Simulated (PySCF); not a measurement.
# One shape, several levels: Li4H4 ((LiH)4 cube)

We compute a comparison of 4 runs (BP86/ANO-RCC-MB, BP86/ANO-RCC-VDZ, BP86/ANO-RCC-VDZP, BP86/ANO-RCC-VTZP) of Li4H4 ((LiH)4 cube). Input form: a Python script.

The calculation is run with PySCF 2.14.0.

### 1 Starting point

The species is Li4H4 (8 atoms), meant as a singlet with charge 0. Geometry: a GFN1-xTB relaxation, a rough one for these elements and not checked as a minimum.

Bond lengths: Li1–H2 1.832 Å, H2–Li3 1.826 Å, Li1–H4 1.824 Å, Li3–H4 1.837 Å, H4–Li5 1.832 Å, Li1–H6 1.831 Å, Li5–H6 1.833 Å, H2–Li7 1.840 Å, H6–Li7 1.831 Å, Li3–H8 1.825 Å, Li5–H8 1.825 Å, Li7–H8 1.827 Å. Some angles: Li1–H2–Li3 82.9°, Li1–H2–Li7 82.5°, Li3–H2–Li7 82.6°, Li1–H4–Li3 82.8°, Li1–H4–Li5 83.0°, Li3–H4–Li5 82.5°, Li1–H6–Li5 82.8°, Li1–H6–Li7 82.8°, Li5–H6–Li7 82.6°, Li3–H8–Li5 83.0°.

### 2 A single-point energy at BP86/ANO-RCC-MB (sfX2C) (run 1)

run.py reads:

```python
# (LiH)4 cube
from pyscf import gto, dft

molecule = gto.M(
    atom='''
Li   1.293290   0.325620   0.645200
H    0.541010   1.489960  -0.553290
Li  -0.996260   1.046320   0.327570
H   -0.198880   0.067650   1.662670
Li  -0.485230  -1.311870   0.491600
H    1.125480  -1.185740  -0.374880
Li   0.180880  -0.063960  -1.470610
H   -1.460300  -0.367970  -0.728270
''',
    verbose=3,
    spin=0,
    max_memory=1860,
    basis='ano-rcc-mb',
)

mf = dft.RKS(molecule, xc='bp86')
mf = mf.sfx2c1e()
mf.conv_tol = 1e-10
mf.grids.level = 4
mf.kernel()
if not mf.converged:
    mf = mf.newton().run(mf.mo_coeff, mf.mo_occ)

e_tot = mf.e_tot
print('E(%s) = %.9f' % ('BP86', e_tot))
```

Launch:

```sh
OMP_NUM_THREADS=1 python run.py
```

The log of the run:

```text
converged SCF energy = -32.4477080539589
E(BP86) = -32.447708054
```

Run time: 5.1 s. Hardware: 1 thread of Arm Neoverse V2, shared host; peak memory 0.21 GiB.

### 3 A single-point energy at BP86/ANO-RCC-VDZ (sfX2C) (run 2)

job.py reads:

```python
# (LiH)4 cube
from pyscf import gto, dft

mol = gto.M(
    atom='''
Li   1.293290   0.325620   0.645200
H    0.541010   1.489960  -0.553290
Li  -0.996260   1.046320   0.327570
H   -0.198880   0.067650   1.662670
Li  -0.485230  -1.311870   0.491600
H    1.125480  -1.185740  -0.374880
Li   0.180880  -0.063960  -1.470610
H   -1.460300  -0.367970  -0.728270
''',
    verbose=4,
    basis='ano-rcc-vdz',
    charge=0,
    max_memory=1860,
)

mf = dft.RKS(mol, xc='bp86')
mf = mf.sfx2c1e()
mf.conv_tol = 1e-10
mf.grids.level = 4
mf.kernel()
if not mf.converged:
    mf = mf.newton().run(mf.mo_coeff, mf.mo_occ)

energy = mf.e_tot
print(f'total energy: {energy:.8f} hartree')
```

Launch:

```sh
OMP_NUM_THREADS=1 python job.py
```

The log of the run:

```text
PySCF version 2.14.0

[... 77 lines left out ...]
converged SCF energy = -32.479597582585
total energy: -32.47959758 hartree
```

Run time: 6.6 s. Hardware: 1 thread of Arm Neoverse V2, shared host; peak memory 0.26 GiB.

Run 3 isn't shown in full; the table further down has it.

### 4 A single-point energy at BP86/ANO-RCC-VTZP (sfX2C) (run 4)

job.py reads:

```python
from pyscf import gto, dft

mol = gto.M(
    atom=[
    ('Li', (1.293290, 0.325620, 0.645200)),
    ('H', (0.541010, 1.489960, -0.553290)),
    ('Li', (-0.996260, 1.046320, 0.327570)),
    ('H', (-0.198880, 0.067650, 1.662670)),
    ('Li', (-0.485230, -1.311870, 0.491600)),
    ('H', (1.125480, -1.185740, -0.374880)),
    ('Li', (0.180880, -0.063960, -1.470610)),
    ('H', (-1.460300, -0.367970, -0.728270)),
],
    basis='ano-rcc-vtzp',
    charge=0,
    spin=0,
    verbose=3,
    max_memory=1860,
)

calc0 = dft.RKS(mol, xc='bp86')
calc0 = calc0.sfx2c1e()
calc0.conv_tol = 1e-10
calc0.grids.level = 4
calc0.kernel()
if not calc0.converged:
    calc0 = calc0.newton().run(calc0.mo_coeff, calc0.mo_occ)

etot = calc0.e_tot
print('E(%s) = %.9f' % ('BP86', etot))
```

Launch:

```sh
OMP_NUM_THREADS=1 python job.py
```

The log of the run:

```text
converged SCF energy = -32.5204449312001
E(BP86) = -32.520444931
```

Run time: 66 s. Hardware: 1 thread of Arm Neoverse V2, shared host; peak memory 1.5 GiB.

### 5 The series

```tsv
run	level	energy (Eh)	dipole moment (D)	HOMO energy (eV)	LUMO energy (eV)	wall time
1	BP86/ANO-RCC-MB (sfX2C)	-32.447708	0.06	-6.13	-0.97	5.1 s
2	BP86/ANO-RCC-VDZ (sfX2C)	-32.479598	0.05	-5.90	-0.90	6.6 s
3	BP86/ANO-RCC-VDZP (sfX2C)	-32.499884	0.06	-5.67	-0.80	17 s
4	BP86/ANO-RCC-VTZP (sfX2C)	-32.520445	0.05	-5.51	-0.76	66 s
```

Convergence of the total energy of singlet Li4H4 with the basis set, against the last point:

```tsv
basis set	from the last (mEh)	wall time
ANO-RCC-MB	+72.737	5.1 s
ANO-RCC-VDZ	+40.847	6.6 s
ANO-RCC-VDZP	+20.561	17 s
ANO-RCC-VTZP	+0.000	66 s
```

Convergence of the dipole moment of singlet Li4H4 with the basis set, against the last point:

```tsv
basis set	from the last (D)	wall time
ANO-RCC-MB	+0.0015	5.1 s
ANO-RCC-VDZ	-0.0022	6.6 s
ANO-RCC-VDZP	+0.0015	17 s
ANO-RCC-VTZP	+0.0000	66 s
```

### 6 Summary of results

```
            quantity         value
 run 4: total energy  -32.52044 Eh
run 4: dipole moment        0.05 D
  run 4: HOMO energy      -5.51 eV
  run 4: LUMO energy      -0.76 eV
run 4: HOMO–LUMO gap       4.76 eV
```

**Reading.** The dipole moment (its size) runs from 0.05 D (BP86/ANO-RCC-VDZ) to 0.06 D (BP86/ANO-RCC-MB). The HOMO–LUMO gap runs from 4.76 eV (BP86/ANO-RCC-VTZP) to 5.16 eV (BP86/ANO-RCC-MB). In run 1 the basis is minimal, so the values are rough. All runs together took 94 s, the longest 66 s.
